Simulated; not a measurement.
# Zr8CN4O: the cost of one run

Computed with an electronic-structure code (DFT PBE+D3(BJ), scalar-relativistic, plane waves, PAW, unless a step's input says otherwise).

6 further runs of the same task are left out: 1 that didn't finish, 5 set aside as unsound or not needed. Runs told in other sessions of the task aren't counted.

### Step 1. The system as given

It takes space group P-3m1 (No. 164, trigonal). The conventional cell has a = 3.217 Å, b = 3.217 Å, c = 30.000 Å, α = 90.00°, β = 90.00°, γ = 120.00°. Around Zr (site symmetry 3m) lie 3 N at 2.24 Å. N (site symmetry -3m) is surrounded by 6 Zr at 2.24 Å.

Coordinates:

```
Zr N
1.0
     3.21740    0.00000    0.00000
    -1.60870    2.78635    0.00000
     0.00000    0.00000   30.00000
Zr N
2 1
Direct
  0.33333 0.66667 0.54159
  0.66667 0.33333 0.45841
  0.00000 0.00000 0.50000
```

This sheet was relaxed beforehand with the same method; its gap on the mesh is none (metal).

### Step 3. The grid

Atoms count from 1 in the order of the input.

CO (O end down) is moved over the surface cell at a fixed height above a rigid substrate; the origin of the map has the adsorbate above Zr1; the height is held at 2.70 Å.

First coordinate, position of O13 along the first surface vector, from above Zr1: 6 values from 0.000 to 0.833, periodic. Second coordinate, position of O13 along the second surface vector, from above Zr1: 6 values from 0.000 to 0.833, periodic.

Nothing else is relaxed. Points are written as (first, second).

The two vectors of the plane (Å): (3.217, 0.000, 0.000); (-1.609, 2.786, 0.000).

(The set-up runs are not shown.)

### Step 4. Grid point (0/6, 0/6) of the map's two axes

input.yaml

```yaml
crystal:
  lattice:
    - [6.4348065159, -1.0e-10, 0.0]
    - [-3.2174032579, 5.5727059112, 0.0]
    - [0.0, 0.0, 20.8455028828]
  atoms:
    - { symbol: Zr, position: [0.1666666667, 0.3333333333, 0.3116021196] }
    - { symbol: Zr, position: [0.1666666667, 0.8333333333, 0.3116021196] }
    - { symbol: Zr, position: [0.6666666667, 0.3333333333, 0.3116021196] }
    - { symbol: Zr, position: [0.6666666667, 0.8333333333, 0.3116021196] }
    - { symbol: Zr, position: [0.3333333333, 0.1666666667, 0.1918879109] }
    - { symbol: Zr, position: [0.3333333333, 0.6666666667, 0.1918879109] }
    - { symbol: Zr, position: [0.8333333333, 0.1666666667, 0.1918879109] }
    - { symbol: Zr, position: [0.8333333333, 0.6666666667, 0.1918879109] }
    - { symbol: "N", position: [0.0, 0.0, 0.2517450153] }
    - { symbol: "N", position: [0.0, 0.5, 0.2517450153] }
    - { symbol: "N", position: [0.5, 0.0, 0.2517450153] }
    - { symbol: "N", position: [0.5, 0.5, 0.2517450153] }
    - { symbol: O, position: [0.1666666667, 0.3333333333, 0.4411264595] }
    - { symbol: C, position: [0.1666666667, 0.3333333333, 0.4962942339] }
basis:
  ecutwfc: 420
kpoints:
  mp_grid: { grid: [6, 6, 1] }
hamiltonian:
  xc: pbe
  pseudopotentials: { kind: paw, paw: { folder: soft_1 } }
  dispersion: d3bj
scf:
  occupations: { method: gaussian, width: 0.1 }
output:
  forces: true
  eigenvalues: true
  write_density: true
  write_potential: true
  elf: true
  volumetric_format: npy
efield:
  axis: 3
  dipole_correction: true
  ramp_width: 0.04
```

On the command line:

```bash
$ dft run input.yaml --threads 1 --pin off --max-ram 3072MiB --backend cpu --events-out ev --progress --plain --runs-dir out
```

**Question.** How long does this run take on 1 thread of Arm Neoverse V2, shared host, and how much memory does it need?

About 55 s, with a peak of 0.91 GiB.
